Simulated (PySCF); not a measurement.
# C4H13BP2: a tour of settings

Aim: see how C4H13BP2 (`[BH3-][P+]1(CP)CCC1`) answers to the choice of functional, basis, grid and SCF options.

The runs use PySCF 2.14.0, with density-fitted response routines of our own; the level of theory stands in each step. All values are computed, except where a source is named. Atoms are numbered from 0 throughout.

### 1 The molecule as given

20 atoms, charge 0, multiplicity 1; geometry from: GFN2-xTB.

Bonds of the start (Å): B0–P1 1.92, P1–C2 1.85, C2–P3 1.87, P1–C4 1.86, C4–C5 1.54, C5–C6 1.54, C6–P1 1.86, B0–H7 1.19, B0–H8 1.19, B0–H9 1.19, C2–H10 1.10, C2–H11 1.09, P3–H12 1.39, P3–H13 1.40, C4–H14 1.09, C4–H15 1.09, C5–H16 1.09, C5–H17 1.09, C6–H18 1.09, C6–H19 1.09.

### 2 Nuclear shieldings: PBE0/pcSseg-1

What the job is given:

```
{"job": {"kind": "nmr", "xc": "PBE0", "basis": "pcSseg-1"}, "charge": 0, "multiplicity": 1}
B      0.924526     2.083166    -0.399424
P      0.076370     0.374159    -0.198054
C      0.930888    -1.143525    -0.818915
P      2.625080    -1.392119    -0.077326
C     -1.688250     0.062976    -0.701293
C     -1.978042    -0.660884     0.626514
C     -0.712228    -0.214034     1.380811
H      1.896329     2.047764     0.289490
H      0.102033     2.856826    -0.022289
H      1.165993     2.161857    -1.564050
H      1.054750    -1.045305    -1.902510
H      0.323923    -2.033381    -0.626593
H      3.081438    -0.114624    -0.388239
H      2.266394    -0.993552     1.215331
H     -2.223921     1.007949    -0.789799
H     -1.850558    -0.519342    -1.607372
H     -2.910071    -0.359939     1.104049
H     -2.003300    -1.742096     0.494133
H     -0.896613     0.628496     2.047575
H     -0.189889    -0.993714     1.934927
```

Method: GIAO PBE0/pcSseg-1 NMR shielding, non-relativistic, gas phase.

Launch:

```bash
$ OMP_NUM_THREADS=1 python probes_run.py task.json out
```

This one command runs all jobs of the session in turn.

The program printed:

```text
coarse grid: 16744 points
cycle   1  E = -867.1162761791  dE =  6.229e-01  |g| = 4.654e-01  |ddm| = 3.924e+00
cycle   2  E = -867.1257357177  dE = -9.460e-03  |g| = 4.397e-01  |ddm| = 1.090e+00
cycle   3  E = -867.1832219571  dE = -5.749e-02  |g| = 3.623e-02  |ddm| = 5.122e-01
cycle   4  E = -867.1834333778  dE = -2.114e-04  |g| = 2.214e-02  |ddm| = 6.936e-02
cycle   5  E = -867.1835767598  dE = -1.434e-04  |g| = 3.944e-03  |ddm| = 2.967e-02
cycle   6  E = -867.1835807120  dE = -3.952e-06  |g| = 1.247e-03  |ddm| = 5.798e-03
final grid: 149728 points
cycle   7  E = -867.2275509793  dE = -5.175e-05  |g| = 8.935e-03  |ddm| = 4.305e-02
cycle   8  E = -867.2275434358  dE =  7.543e-06  |g| = 1.060e-02  |ddm| = 1.683e-02
cycle   9  E = -867.2275717851  dE = -2.835e-05  |g| = 1.013e-03  |ddm| = 9.697e-03
cycle  10  E = -867.2275720899  dE = -3.048e-07  |g| = 1.914e-04  |ddm| = 1.492e-03
cycle  11  E = -867.2275721007  dE = -1.078e-08  |g| = 4.504e-05  |ddm| = 2.898e-04
cycle  12  E = -867.2275721011  dE = -4.522e-10  |g| = 1.817e-05  |ddm| = 7.695e-05
converged SCF energy = -867.2275721011

GIAO shielding tensors (ppm)
atom      isotropic    diamagn.    paramagn.     s11        s22        s33       span
  0 B      149.132     189.464     -40.332    142.319    145.500    159.575     17.256
  1 P      274.903     967.508    -692.605    183.777    293.615    347.318    163.541
  2 C      170.598     258.796     -88.198    160.529    167.656    183.610     23.080
  3 P      515.205     965.431    -450.226    478.472    495.296    571.845     93.374
  4 C      157.638     256.761     -99.124    141.992    152.415    178.506     36.513
  5 C      167.106     251.909     -84.803    149.631    167.766    183.922     34.291
  6 C      160.089     255.088     -94.999    145.027    153.848    181.392     36.364
  7 H       30.693      29.928       0.765     26.749     30.513     34.819      8.070
  8 H       30.860      29.991       0.868     27.131     29.996     35.452      8.321
  9 H       31.156      29.704       1.452     27.598     29.386     36.484      8.885
 10 H       30.142      32.349      -2.207     25.419     28.224     36.782     11.362
 11 H       29.830      33.553      -3.723     24.045     29.489     35.955     11.910
 12 H       28.497      30.022      -1.525     22.678     28.247     34.566     11.887
 13 H       29.279      30.835      -1.556     24.164     29.629     34.042      9.879
 14 H       29.163      32.550      -3.387     25.956     27.264     34.270      8.314
 15 H       29.869      32.504      -2.635     26.386     27.223     35.998      9.612
 16 H       29.248      30.074      -0.826     24.951     26.039     36.755     11.804
 17 H       29.282      31.742      -2.460     26.116     26.777     34.953      8.838
 18 H       29.236      32.556      -3.321     26.067     27.451     34.189      8.122
 19 H       29.802      32.690      -2.888     25.920     28.377     35.110      9.190
```

Run time: 40 s. Hardware: 1 thread of Arm Neoverse V1, shared host; peak memory 0.9 GiB.

The references, computed at this level on geometries of the same kind, shield at (ppm): 1H TMS 31.72, 13C TMS 186.9, 31P H3PO4 318.4, 11B BF3·OEt2 100.1. Their shielding less the atom's gives the shift. The references are single molecules in the gas phase, so shifts against H2O, NH3, PH3, H3PO4 or CFCl3 are not on the usual liquid scales and can be off by tens of ppm. Atoms listed in one row are averaged.

```tsv
atoms	environment	σ (ppm)	δ (ppm)	δ scaled to CDCl3
C4, C6	sp3 CH2 bonded to P	158.9	28.1	25.5
C5	sp3 CH2 in a ring	167.1	19.8	17.4
C2	sp3 CH2 bonded to 2 P	170.6	16.3	14.0
H12, H13	hydrogen on a phosphorus bonded to C	28.89	2.83	–
H14, H18	hydrogen on an sp3 CH2 bonded to P	29.20	2.52	2.48
H16	hydrogen on an sp3 CH2 in a ring	29.25	2.47	2.43
H17	hydrogen on an sp3 CH2 in a ring	29.28	2.43	2.40
H15, H19	hydrogen on an sp3 CH2 bonded to P	29.84	1.88	1.88
H10, H11	hydrogen on an sp3 CH2 bonded to 2 P	29.99	1.73	1.74
H7, H8, H9	hydrogen on a boron bonded to P	30.90	0.81	–
B0	boron bonded to P, 3 H	149.1	-49.1	–
P1	phosphorus bonded to 3 C, B, in a 4-membered ring	274.9	43.5	–
P3	phosphorus bonded to C, 2 H	515.2	-196.8	–
```

The scaled column applies a straight-line fit of computed shieldings to shifts measured in CDCl3 (root-mean-square error 0.16 ppm for H, 1.9 ppm for C).

The run also stored atomic charges by several schemes (e):

```tsv
atoms	Mulliken	IAO	Hirshfeld	ESP fit
B0	-0.14	-0.69	-0.17	-0.29
P1	0.26	1.02	0.38	0.51
C2	-0.61	-0.64	-0.15	-0.17
P3	0.11	0.20	0.09	-0.34
C4, C6	-0.36	-0.46	-0.10	-0.40
C5	-0.20	-0.26	-0.07	0.20
```

Mayer bond orders: B0–P1 0.85, P1–C2 0.93, C2–P3 0.96, P1–C4 0.94, C4–C5 1.00, C5–C6 1.00, C6–P1 0.95.

Ring of atoms P1, C4, C5, C6: NICS(0) 0.5, NICS(1) -0.5, NICS(1)zz 4.8 ppm (means of both faces). The ring holds saturated atoms, so no π current runs round it: these values come from its σ bonds, any local π bonds and neighbouring rings, and say nothing of aromaticity.

The fields below are evaluated on a grid from the run's orbitals.

Frontier orbitals at PBE0/pcSseg-1, with the share of their density that lies nearest to each atom:

```tsv
orbital	energy (eV)	lies on
HOMO	-7.55	P3 60 %; C2 8 %; H12, H13 about 8 % each
LUMO	0.22	P1 25 %; P3 15 %; C4, C6 about 7 % each
```

ELF in a plane through or near 6 of the atoms.

Ten even steps from ' ' (0.00) to '@' (1.00):
```
                                                        
                                                        
                      ::==--..                          
                  ..==%%@@@@%%::                        
                ..::**@@@@@@@@==                        
              ..----==@@@@@@%%..                        
            ..==**::%%::**==::    ..--..                
            ::**##++..==%%##++::  ..::                  
              ..----++@@==::  ==::..::::==####++        
        ::==++::    --++::##--==..==++++%%@@@@%%::      
      ::@@@@@@@@++  ..==--..--++::++::++##@@@@##..      
      --@@@@@@@@%%----==++==::....==**####--....        
        ==##@@==::..**++--..      --@@@@@@##..          
      ..==**##..++--==--::::::    ..%%@@@@##            
      ::##%%@@%%==++++..    ..      ..++--              
      ..##%%@@@@@@@@**..                                
        ==##@@@@@@%%++                                  
            --++++==..                                  
                                                        
                                                        
```
The map spans 11.4 Å across and 10.7 Å up, centred on the molecule. Atoms in the plane (x, y in Å): B0 (-1.4, 1.9), P1 (-0.2, 0.4), P3 (-2.3, -1.9), C5 (2.1, -0.3), H12 (-3.0, -0.7), H17 (2.3, -1.3).

On the surface of density 0.002 e/bohr³ the electrostatic potential runs from -1.39 to 1.32 V.

### 3 TDDFT and polarisability: PBE0/def2-SVPD

The job, as its differences from that of step 2:

```diff
@@ -1,2 +1,2 @@
-{"job": {"kind": "nmr", "xc": "PBE0", "basis": "pcSseg-1"}, "charge": 0, "multiplicity": 1}
+{"job": {"kind": "uv", "xc": "PBE0", "basis": "def2-SVPD", "nstates": 6, "ntriplets": 2}, "charge": 0, "multiplicity": 1}
 B      0.924526     2.083166    -0.399424
```

Method: TDDFT PBE0/def2-SVPD, vertical, gas phase, core orbitals frozen in the response.

The program printed:

```text
coarse grid: 16744 points
cycle   1  E = -866.7883167689  dE =  5.654e-01  |g| = 4.368e-01  |ddm| = 7.021e+00
cycle   2  E = -866.7981860919  dE = -9.869e-03  |g| = 4.081e-01  |ddm| = 2.083e+00
cycle   3  E = -866.8515903509  dE = -5.340e-02  |g| = 3.313e-02  |ddm| = 9.302e-01
cycle   4  E = -866.8517588969  dE = -1.685e-04  |g| = 2.229e-02  |ddm| = 1.330e-01
cycle   5  E = -866.8519085641  dE = -1.497e-04  |g| = 3.893e-03  |ddm| = 5.399e-02
cycle   6  E = -866.8519127995  dE = -4.235e-06  |g| = 9.760e-04  |ddm| = 1.082e-02
final grid: 149728 points
cycle   7  E = -866.9562053687  dE = -6.447e-05  |g| = 9.016e-03  |ddm| = 2.435e-01
cycle   8  E = -866.9561974440  dE =  7.925e-06  |g| = 1.061e-02  |ddm| = 3.842e-02
cycle   9  E = -866.9562273563  dE = -2.991e-05  |g| = 1.093e-03  |ddm| = 1.918e-02
cycle  10  E = -866.9562277247  dE = -3.684e-07  |g| = 1.882e-04  |ddm| = 3.192e-03
cycle  11  E = -866.9562277360  dE = -1.134e-08  |g| = 5.887e-05  |ddm| = 6.523e-04
cycle  12  E = -866.9562277369  dE = -9.486e-10  |g| = 2.146e-05  |ddm| = 2.174e-04
converged SCF energy = -866.9562277369

Static polarisability (au): isotropic 114.115, principal 98.098 115.126 129.119

Singlet excitations
state   eV       nm        f      main configurations
  1   6.4112    193.4   0.01823   H->L 0.88
  2   6.5789    188.5   0.06760   H->L+1 0.90
  3   6.8899    180.0   0.01338   H-1->L+1 0.81, H-1->L 0.11
  4   7.0364    176.2   0.02533   H-1->L 0.50, H->L+2 0.29, H-1->L+1 0.10
  5   7.0606    175.6   0.06565   H->L+2 0.52, H-1->L 0.28, H->L+3 0.08
  6   7.2529    170.9   0.01761   H-2->L+1 0.27, H-3->L+1 0.24, H-2->L 0.20

Triplet excitations (Tamm-Dancoff, eV): 5.4421 5.6873
```

It took 58 s on 1 thread of Arm Neoverse V1, shared host; peak memory 1 GiB.

Frontier orbitals and where they lie:

```tsv
orbital	eV	atoms
HOMO−3	-8.37	B0 39 %, H8 29 %, P1 10 %
HOMO−2	-8.19	B0 35 %, H7 18 %, H9 16 %
HOMO−1	-7.98	B0 28 %, P1 21 %, H7 10 %
HOMO	-7.51	P3 58 %, C2 12 %, H13 7 %
LUMO	0.05	P3 25 %, C2 14 %, H11 9 %
LUMO+1	0.15	P1 21 %, P3 15 %, C6 10 %
LUMO+2	0.50	C5 12 %, P1 10 %, P3 10 %
```

With each of the 6 states as a Gaussian band of 0.4 eV half-width at 1/e, the curve within the window shown has maxima at 179 nm (ε 5,700) L/(mol cm). Beyond the last state computed it falls off for lack of states. The curve at chosen wavelengths:

```json
{"nm": "164", "ε (L/mol/cm)": "1227"}
{"nm": "166", "ε (L/mol/cm)": "1936"}
{"nm": "168", "ε (L/mol/cm)": "2780"}
{"nm": "170", "ε (L/mol/cm)": "3662"}
{"nm": "172", "ε (L/mol/cm)": "4464"}
{"nm": "174", "ε (L/mol/cm)": "5086"}
{"nm": "176", "ε (L/mol/cm)": "5477"}
{"nm": "178", "ε (L/mol/cm)": "5644"}
{"nm": "180", "ε (L/mol/cm)": "5631"}
{"nm": "182", "ε (L/mol/cm)": "5495"}
{"nm": "184", "ε (L/mol/cm)": "5277"}
{"nm": "186", "ε (L/mol/cm)": "4996"}
{"nm": "188", "ε (L/mol/cm)": "4652"}
{"nm": "189", "ε (L/mol/cm)": "4456"}
{"nm": "191", "ε (L/mol/cm)": "4012"}
{"nm": "193", "ε (L/mol/cm)": "3512"}
{"nm": "195", "ε (L/mol/cm)": "2979"}
{"nm": "197", "ε (L/mol/cm)": "2443"}
{"nm": "199", "ε (L/mol/cm)": "1935"}
{"nm": "201", "ε (L/mol/cm)": "1481"}
{"nm": "203", "ε (L/mol/cm)": "1097"}
{"nm": "205", "ε (L/mol/cm)": "786"}
{"nm": "207", "ε (L/mol/cm)": "546"}
{"nm": "209", "ε (L/mol/cm)": "368"}
{"nm": "211", "ε (L/mol/cm)": "241"}
{"nm": "213", "ε (L/mol/cm)": "154"}
```

Leading natural transition orbitals of singlet state 2: the hole lies on P3 54 %; C2 10 %; H12, H13 about 8 % each; the particle on P1 24 %; P3 12 %; H13 10 %.

Leading natural transition orbitals of singlet state 1: the hole lies on P3 59 %; H12, H13 about 9 % each; C2 8 %; the particle on P3 19 %; H10, H11, H13 about 13 % each; H12 11 %.

Further results of this job:

```tsv
property	computed
dipole moment (D)	4.69
polarisability (Å³)	16.91
HOMO–LUMO gap (eV)	7.56
−ε(HOMO) (eV)	7.51
```

### 4 Ultraviolet spectrum: OPBE/pcSseg-0

The job, as its differences from that of step 3:

```diff
@@ -1,2 +1,2 @@
-{"job": {"kind": "uv", "xc": "PBE0", "basis": "def2-SVPD", "nstates": 6, "ntriplets": 2}, "charge": 0, "multiplicity": 1}
+{"job": {"kind": "uv", "xc": "OPBE", "basis": "pcSseg-0", "nstates": 12, "ntriplets": 2, "tda": false}, "charge": 0, "multiplicity": 1}
 B      0.924526     2.083166    -0.399424
```

Level: TDDFT OPBE/pcSseg-0, vertical, gas phase, core orbitals frozen in the response.

The program printed:

```text
coarse grid: 16744 points
cycle   1  E = -866.2479626187  dE =  3.341e-01  |g| = 4.954e-01  |ddm| = 4.643e+00
cycle   2  E = -866.2087443435  dE =  3.922e-02  |g| = 6.028e-01  |ddm| = 2.307e+00
cycle   3  E = -866.3303526967  dE = -1.216e-01  |g| = 4.665e-02  |ddm| = 1.313e+00
cycle   4  E = -866.3308160154  dE = -4.633e-04  |g| = 2.868e-02  |ddm| = 1.572e-01
cycle   5  E = -866.3310736519  dE = -2.576e-04  |g| = 5.936e-03  |ddm| = 6.612e-02
cycle   6  E = -866.3310840153  dE = -1.036e-05  |g| = 1.198e-03  |ddm| = 1.426e-02
cycle   7  E = -866.3310844287  dE = -4.134e-07  |g| = 3.590e-04  |ddm| = 4.041e-03
final grid: 149728 points
cycle   8  E = -866.3981294312  dE = -8.458e-05  |g| = 1.386e-02  |ddm| = 8.400e-02
cycle   9  E = -866.3980880995  dE =  4.133e-05  |g| = 1.822e-02  |ddm| = 5.485e-02
cycle  10  E = -866.3981892723  dE = -1.012e-04  |g| = 1.746e-03  |ddm| = 3.096e-02
cycle  11  E = -866.3981901657  dE = -8.934e-07  |g| = 2.159e-04  |ddm| = 3.600e-03
cycle  12  E = -866.3981901837  dE = -1.792e-08  |g| = 4.902e-05  |ddm| = 8.889e-04
cycle  13  E = -866.3981901846  dE = -9.684e-10  |g| = 1.883e-05  |ddm| = 2.142e-04
converged SCF energy = -866.3981901846

Static polarisability (au): isotropic 95.769, principal 81.671 96.599 109.036

Singlet excitations
state   eV       nm        f      main configurations
  1   5.8397    212.3   0.03406   H->L 0.94
  2   6.4255    193.0   0.04733   H->L+1 0.82
  3   6.5656    188.8   0.00926   H-2->L 0.46, H-1->L 0.40, H-3->L 0.10
  4   6.7444    183.8   0.05950   H-2->L 0.34, H-1->L 0.32, H-2->L+1 0.18
  5   6.8561    180.8   0.00692   H-1->L+1 0.49, H-2->L+1 0.40
  6   6.9640    178.0   0.01370   H->L+2 0.68, H-1->L+1 0.13
  7   7.0450    176.0   0.01790   H-3->L 0.77, H-2->L 0.09
  8   7.0583    175.7   0.07068   H-2->L+1 0.29, H-1->L+1 0.20, H-1->L 0.14
  9   7.3234    169.3   0.03331   H-3->L+1 0.90
 10   7.5503    164.2   0.01491   H->L+5 0.62, H->L+4 0.22, H-1->L+2 0.12
 11   7.5874    163.4   0.00107   H-1->L+2 0.70, H->L+5 0.14
 12   7.6798    161.4   0.00836   H-2->L+2 0.49, H->L+3 0.21

Triplet excitations (Tamm-Dancoff, eV): 5.5203 5.6634
```

Wall time 20 s (1 thread of Arm Neoverse V1, shared host); peak memory 0.49 GiB.

Key values: HOMO -6.37 eV, LUMO -0.66 eV; lowest singlet 5.84 eV.

### 5 NMR shieldings: LC-wPBE/pcSseg-1

The job, as its differences from that of step 4:

```diff
@@ -1,2 +1,2 @@
-{"job": {"kind": "uv", "xc": "OPBE", "basis": "pcSseg-0", "nstates": 12, "ntriplets": 2, "tda": false}, "charge": 0, "multiplicity": 1}
+{"job": {"kind": "nmr", "xc": "LC-wPBE", "basis": "pcSseg-1", "pop": true, "scf": {"aux": "def2-universal-jkfit"}}, "charge": 0, "multiplicity": 1}
 B      0.924526     2.083166    -0.399424
```

Level: GIAO LC-wPBE/pcSseg-1 NMR shielding, non-relativistic, gas phase.

The program printed:

```text
final grid: 149728 points
cycle   1  E = -867.3562582078  dE =  1.064e+00  |g| = 3.537e-01  |ddm| = 3.860e+00
cycle   2  E = -867.3960184179  dE = -3.976e-02  |g| = 1.756e-01  |ddm| = 7.158e-01
cycle   3  E = -867.4040547292  dE = -8.036e-03  |g| = 4.839e-02  |ddm| = 2.495e-01
cycle   4  E = -867.4047987303  dE = -7.440e-04  |g| = 1.516e-02  |ddm| = 7.446e-02
cycle   5  E = -867.4048639758  dE = -6.525e-05  |g| = 3.167e-03  |ddm| = 2.280e-02
cycle   6  E = -867.4048683173  dE = -4.341e-06  |g| = 1.023e-03  |ddm| = 7.239e-03
cycle   7  E = -867.4048687627  dE = -4.454e-07  |g| = 2.821e-04  |ddm| = 2.654e-03
cycle   8  E = -867.4048688048  dE = -4.206e-08  |g| = 8.109e-05  |ddm| = 9.113e-04
cycle   9  E = -867.4048688078  dE = -3.014e-09  |g| = 2.936e-05  |ddm| = 2.070e-04
cycle  10  E = -867.4048688081  dE = -3.408e-10  |g| = 7.686e-06  |ddm| = 6.219e-05
converged SCF energy = -867.4048688081

GIAO shielding tensors (ppm)
atom      isotropic    diamagn.    paramagn.     s11        s22        s33       span
  0 B      152.101     188.130     -36.028    145.538    148.857    161.910     16.372
  1 P      288.908     967.498    -678.591    202.708    309.201    354.814    152.106
  2 C      178.342     259.735     -81.393    168.221    177.278    189.528     21.307
  3 P      520.960     965.405    -444.445    484.861    502.496    575.522     90.661
  4 C      164.571     256.898     -92.327    149.434    160.318    183.961     34.527
  5 C      173.589     251.876     -78.287    157.423    174.473    188.872     31.448
  6 C      166.900     255.261     -88.361    152.177    161.915    186.609     34.432
  7 H       30.880      29.829       1.051     26.843     30.648     35.148      8.304
  8 H       31.010      29.878       1.132     27.101     30.026     35.903      8.802
  9 H       31.275      29.596       1.679     27.637     29.481     36.707      9.070
 10 H       30.358      32.513      -2.155     25.352     28.233     37.490     12.138
 11 H       30.070      33.838      -3.768     24.057     29.645     36.507     12.450
 12 H       28.558      30.201      -1.643     22.650     28.302     34.722     12.072
 13 H       29.390      31.100      -1.709     24.108     29.775     34.289     10.181
 14 H       29.334      32.586      -3.252     25.863     27.223     34.915      9.053
 15 H       30.006      32.613      -2.608     26.283     27.229     36.504     10.220
 16 H       29.445      30.211      -0.766     24.997     26.003     37.336     12.339
 17 H       29.473      31.876      -2.404     26.089     26.916     35.413      9.324
 18 H       29.373      32.609      -3.236     25.938     27.341     34.839      8.901
 19 H       29.968      32.852      -2.884     25.824     28.423     35.657      9.833
```

Run time: 49 s. Hardware: 1 thread of Arm Neoverse V1, shared host; peak memory 0.91 GiB.

This run: δ C4 25.3, C5 17.4, C2 12.7, B0 -51.6, H12 2.81, H14 2.43 ppm (means over like atoms).

(Part 1 of 2 ends here.)
